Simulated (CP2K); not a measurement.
# C2H3AlF− (SMILES C#[C][AlH2-][F]) at GFN2-xTB

What is the vertical ionisation energy of C2H3AlF− at GFN2-xTB? 

The results are computed with CP2K 2026.2.

2 further runs of the same task are left out: 1 that didn't finish, 1 set aside as unsound or not needed.

### 1 The structure to begin with

The species is C2H3AlF− (7 atoms), meant as a singlet with charge -1. As SMILES, `C#[C][AlH2-][F]`. The shape comes from GFN2-xTB, which is rough for such elements, and wasn't checked as a minimum.

Bond lengths: C1–C2 1.211 Å, C2–Al3 2.016 Å, Al3–F4 1.695 Å, C1–H5 1.062 Å, Al3–H6 1.604 Å, Al3–H7 1.604 Å. Angles: C1–C2–Al3 177.5°, C2–Al3–F4 109.4°, C2–C1–H5 179.4°, C2–Al3–H6 110.5°, C2–Al3–H7 110.6°, F4–Al3–H6 107.8°, F4–Al3–H7 107.8°, H6–Al3–H7 110.7°.

### 2 Energy and gradient at GFN2-xTB

molecule.xyz

```xyz
7

C      0.769680    -1.521050     1.237200
C      0.317120    -0.661510     0.514670
Al    -0.388160     0.830020    -0.643540
F     -1.581220     0.219870    -1.681220
H      1.160540    -2.282330     1.865560
H     -1.061930     1.972550     0.259050
H      0.783980     1.442440    -1.551730
```

qs.inp

```
&GLOBAL
  PROJECT qs
  RUN_TYPE ENERGY_FORCE
  PRINT_LEVEL MEDIUM
&END GLOBAL

&FORCE_EVAL
  METHOD QS
  &DFT
    CHARGE -1
    ! Quickstep
    &QS
      METHOD XTB
      EPS_DEFAULT 1.0E-10
      &XTB
        GFN_TYPE TBLITE
        &TBLITE
          METHOD GFN2
        &END TBLITE
        CHECK_ATOMIC_CHARGES F
      &END XTB
    &END QS
    ! isolated system
    &POISSON
      PERIODIC NONE
      POISSON_SOLVER ANALYTIC
    &END POISSON
    ! SCF settings
    &SCF
      SCF_GUESS ATOMIC
      EPS_SCF 1.0E-06
      MAX_SCF 150
      ADDED_MOS 2
      &DIAGONALIZATION
        ALGORITHM STANDARD
      &END DIAGONALIZATION
      &MIXING
        METHOD DIRECT_P_MIXING
        ALPHA 0.4
      &END MIXING
      &SMEAR ON
        METHOD FERMI_DIRAC
        ELECTRONIC_TEMPERATURE [K] 300
      &END SMEAR
    &END SCF
    &PRINT
      &MOMENTS
        PERIODIC F
        REFERENCE COM
        MAX_MOMENT 1
      &END MOMENTS
      &MO ON
        ENERGIES T
        OCCUPATION_NUMBERS T
        NDIGITS 6
        &EACH
          QS_SCF 0
        &END EACH
        ADD_LAST NUMERIC
      &END MO
      &HIRSHFELD OFF
      &END HIRSHFELD
    &END PRINT
  &END DFT
  ! structure
  &SUBSYS
    &CELL
      ABC 10.7 12.3 11.5
      PERIODIC NONE
    &END CELL
    &TOPOLOGY
      COORD_FILE_NAME molecule.xyz
      COORD_FILE_FORMAT XYZ
      &CENTER_COORDINATES
      &END CENTER_COORDINATES
    &END TOPOLOGY
  &END SUBSYS
  &PRINT
    &FORCES ON
    &END FORCES
  &END PRINT
&END FORCE_EVAL
```

The run is started by

```
$ OMP_NUM_THREADS=1 cp2k.psmp qs.inp > qs.out
```

Output:

```text
CP2K| version string:                                       CP2K version 2026.2
 CP2K| Input file name                                                    qs.inp

 GLOBAL| Basis set file name                                           BASIS_SET
 GLOBAL| Potential file name                                           POTENTIAL
 GLOBAL| Coordinate file name                                       molecule.xyz
 GLOBAL| Method name                                                        CP2K
 GLOBAL| Project name                                                         qs
 GLOBAL| Run type                                                   ENERGY_FORCE
 GLOBAL| FFT library                                                       FFTW3
 GLOBAL| Diagonalization library                                       ScaLAPACK
 GLOBAL| Global print level                                               MEDIUM
 GLOBAL| Total number of message passing processes                             1
 GLOBAL| Number of threads for this process                                    1
 GLOBAL| CPU model name            Intel(R) Xeon(R) Platinum 8375C CPU @ 2.90GHz

 CELL| Volume [angstrom^3]:                                          1513.515000
 CELL| Vector a [angstrom]:      10.700     0.000     0.000   |a| =    10.700000
 CELL| Vector b [angstrom]:       0.000    12.300     0.000   |b| =    12.300000
 CELL| Vector c [angstrom]:       0.000     0.000    11.500   |c| =    11.500000
 CELL| Angle (b,c), alpha [degree]:                                    90.000000
 CELL| Angle (a,c), beta  [degree]:                                    90.000000
 CELL| Angle (a,b), gamma [degree]:                                    90.000000
 CELL| Numerically orthorhombic:                                             YES
 CELL| Periodicity                                                          NONE

 GENERATE|  Preliminary Number of Bonds generated:                             0
 GENERATE|  Achieved consistency in connectivity generation.

                  #####   #####        #     #   #     #       #
                 #     # #     #      #    ##### #     #   # #####  ####
                 #     # #           #       #   ###   #       #   #    #
                 #     #  #####     #        #   #  #  #   #   #   ######
                 #   # #       #   #         #   #   # #   #   #   #
                 #    #  #     #  #          #   #  #  # # #   #    #   #
                  #### #  #####  #           #   ###   ##  #   #     ###

                                   GFN2-xTB
                                 Version 0.0

 xTB| Parameter file                                             xTB1_parameters
 xTB| Basis expansion STO-NG                                                   6
 xTB| Basis expansion STO-NG for Hydrogen                                      4
 xTB| Repulsive pair potential accuracy                               0.1000E-09
 xTB| Repulsive enhancement factor                                      0.000000
 xTB| Halogen interaction potential                                            T
 xTB| Halogen interaction potential cutoff radius                         20.000
 xTB| Nonbonded interactions                                                   F
 xTB| vdW potential type:                                              DFTD3(BJ)
 xTB| D3 Dispersion: Parameter                                         dftd3.dat
 xTB| Huckel constants ks kp kd                        1.850     2.250     2.000
 xTB| Huckel constants ksp k2sh                                  2.080     2.850
 xTB| Mataga-Nishimoto exponent                                            2.000
 xTB| Repulsion potential exponent                                         1.500
 xTB| Coordination number scaling kcn(s) kcn(p) kc     0.006    -0.003    -0.005
 xTB| Electronegativity scaling                                           -0.007
 xTB| Halogen potential scaling kxr kx2                          1.300     0.440
 xTB| SCC mixer:                                                       AUTO
 xTB| tblite accuracy:                                                 1.000E+00
 xTB| tblite SCC mixer damping:                                            0.400
 xTB| tblite SCC mixer iterations:                                           250
 xTB| tblite SCC mixer memory:                                               250
 xTB| tblite SCC mixer solver:                                         GVD
 xTB| tblite SCC mixer omega0:                                         1.000E-02
 xTB| tblite SCC mixer min weight:                                     1.000E+00
 xTB| tblite SCC mixer max weight:                                     1.000E+05
 xTB| tblite SCC mixer weight factor:                                  1.000E-02

 ATOMIC KIND INFORMATION

  1. Atomic kind: C                                     Number of atoms:       2

     Orbital Basis Set                                                 C _STO-4G

       Number of orbital shell sets:                                           2
       Number of orbital shells:                                               2
       Number of primitive Cartesian functions:                                8
       Number of Cartesian basis functions:                                    4
       Number of spherical basis functions:                                    4
       Norm type:                                                              3

     AE Potential information for                                         Carbon
       Gaussian exponent of the core charge distribution:               3.373250
       Electronic configuration (s p d ...):                       2   2   0   0

[... 104 lines left out ...]
 POISSON| Solver                                                        ANALYTIC
 POISSON| Periodicity                                                       NONE

 Extrapolation method: initial_guess

 Number of electrons:                                                         22
 Number of occupied orbitals:                                                 11
 Number of molecular orbitals:                                                24

 Number of orbital functions:                                                 24
 Number of independent orbital functions:                                     24

 SCF WAVEFUNCTION OPTIMIZATION

  Step     Update method      Time    Convergence         Total energy    Change
  ------------------------------------------------------------------------------
     1 TBLite/Diag 0.40E+00    0.0     0.93138147       -11.3447720329 -1.13E+01
     2 TBLite/Diag 0.40E+00    0.0     0.72400775       -11.4911175603 -1.46E-01
     3 TBLite/Diag 0.40E+00    0.0     0.56771847       -11.8015039149 -3.10E-01
     4 TBLite/Diag 0.40E+00    0.0     0.20092898       -11.8687378385 -6.72E-02
     5 TBLite/Diag 0.40E+00    0.0     0.01882571       -11.8694725478 -7.35E-04
     6 TBLite/Diag 0.40E+00    0.0     0.00371874       -11.8694872979 -1.48E-05
     7 TBLite/Diag 0.40E+00    0.0     0.00214157       -11.8695004804 -1.32E-05
     8 TBLite/Diag 0.40E+00    0.0     0.00039512       -11.8695010275 -5.47E-07
     9 TBLite/Diag 0.40E+00    0.0     0.00017987       -11.8695011342 -1.07E-07
    10 TBLite/Diag 0.40E+00    0.0     0.00004062       -11.8695011343 -1.81E-10
    11 TBLite/Diag 0.40E+00    0.0     0.00001843       -11.8695011349 -5.71E-10
    12 TBLite/Diag 0.40E+00    0.0     0.00000814       -11.8695011350 -9.90E-11
    13 TBLite/Diag 0.40E+00    0.0     0.00000306       -11.8695011350 -1.41E-11
    14 TBLite/Diag 0.40E+00    0.0     0.00000079       -11.8695011350 -7.80E-13

  *** SCF run converged in    14 steps ***

  Core Hamiltonian energy:                                    -12.19132254857917
  Repulsive potential energy:                                   0.15100377471871
  Electrostatic energy:                                         0.17537683727957
  Self-consistent dispersion energy:                           -0.00456023933705
  Non-self consistent dispersion energy:                        0.00000104089525
  Correction for halogen bonding:                               0.00000000000000
  Electronic entropic energy:                                  -0.00000000000000
  Fermi energy:                                                -0.03905910062625

  Total energy:                                               -11.86950113502270
  Total energy (extrapolated to T->0):                        -11.86950113502270

 MULLIKEN POPULATION ANALYSIS

  # Atom   Element   Kind        Atomic population                    Net charge
       1     C          1                 4.137166                     -0.137166
       2     C          1                 4.168209                     -0.168209
       3     Al         2                 2.706744                      0.293256
       4     F          3                 7.367988                     -0.367988
       5     H          4                 1.023200                     -0.023200
       6     H          4                 1.298394                     -0.298394
       7     H          4                 1.298299                     -0.298299
 # Total charge                          22.000000                     -1.000000

 TB_DIPOLE| Dipole type                                             non-periodic
 TB_DIPOLE| Ref. Point [Bohr]       9.81992283      11.95333137       9.97530894
 TB_DIPOLE| Moment [a.u.]           0.00255547      -0.87490086       0.25860797
 TB_DIPOLE| Moment [Debye]          0.00649535      -2.22377597       0.65731584
 TB_DIPOLE| Derivative [a.u.]       0.00000000       0.00000000       0.00000000

 MO| EIGENVALUES AND OCCUPATION NUMBERS
 MO|
 MO|  Index      Eigenvalue [a.u.]        Eigenvalue [eV]             Occupation
 MO|      1              -0.574617             -15.636127               2.000000
 MO|      2              -0.412853             -11.234288               2.000000
 MO|      3              -0.345498              -9.401480               2.000000
[... 20 lines of this table left out ...]
 MO|     24               1.434311              39.029589               0.000000
 MO| Sum:                                                              22.000000
 MO| E(Fermi):           -0.039059 a.u.         -1.062852 eV
 MO| Band gap:            0.190063 a.u.          5.171885 eV

 ENERGY| Total FORCE_EVAL ( QS ) energy [hartree]            -11.869501135022698

 FORCES| Atomic forces [hartree/bohr]
 FORCES|   Atom     x               y               z               |f|
 FORCES|      1 -1.88120203E-04 -1.31301901E-04 -1.79243970E-04   2.91131930E-04
 FORCES|      2  8.43697940E-05  1.66564845E-05  1.13434209E-04   1.42348236E-04
 FORCES|      3  4.31445833E-05  1.02915904E-04  3.19157589E-05   1.16067886E-04
[... 4 lines of this table left out ...]
 FORCES| Sum    -3.29732986E-17 -2.77691281E-17 -6.58788345E-17
 FORCES| Total atomic force                                       7.87298148E-17

 MEMORY| Estimated peak process memory [MiB]                                 188

 -------------------------------------------------------------------------------
 ----                             MULTIGRID INFO                            ----
 -------------------------------------------------------------------------------
 total grid count     :           930              cutoff [a.u.]            1.00

 -------------------------------------------------------------------------------
 -                                                                             -
 -                                T I M I N G                                  -
 -                                                                             -
 -------------------------------------------------------------------------------
 SUBROUTINE                       CALLS  ASD         SELF TIME        TOTAL TIME
                                MAXIMUM       AVERAGE  MAXIMUM  AVERAGE  MAXIMUM
 CP2K                                 1  1.0    0.004    0.004    0.040    0.040
 qs_forces                            1  2.0    0.000    0.000    0.031    0.031
 qs_energies                          1  3.0    0.000    0.000    0.029    0.029
 scf_env_do_scf                       1  4.0    0.000    0.000    0.025    0.025
 scf_env_do_scf_inner_loop           14  5.0    0.002    0.002    0.024    0.024
 qs_scf_new_mos                      14  6.0    0.000    0.000    0.018    0.018
 cp_dbcsr_plus_fm_fm_t               16  7.9    0.000    0.000    0.010    0.010
 calculate_dm_sparse                 15  7.0    0.000    0.000    0.010    0.010
 dbcsr_multiply_generic              16  8.9    0.000    0.000    0.008    0.008
 copy_dbcsr_to_fm                    29  7.4    0.000    0.000    0.005    0.005
 make_m2s                            32  9.9    0.000    0.000    0.004    0.004
 dbcsr_complete_redistribute         61  9.2    0.002    0.002    0.004    0.004
 eigensolver                         15  7.0    0.000    0.000    0.004    0.004
 rebuild_ks_matrix                   15  6.8    0.000    0.000    0.003    0.003
 qs_init_subsys                       1  2.0    0.001    0.001    0.003    0.003
 -------------------------------------------------------------------------------

 -------------------------------------------------------------------------------
```

Wall time 0.89 s (1 thread of Intel Xeon Platinum 8375C at 2.90GHz (Ice Lake), shared host); peak memory 0.19 GiB.

(Continued in part 2 of 2.)
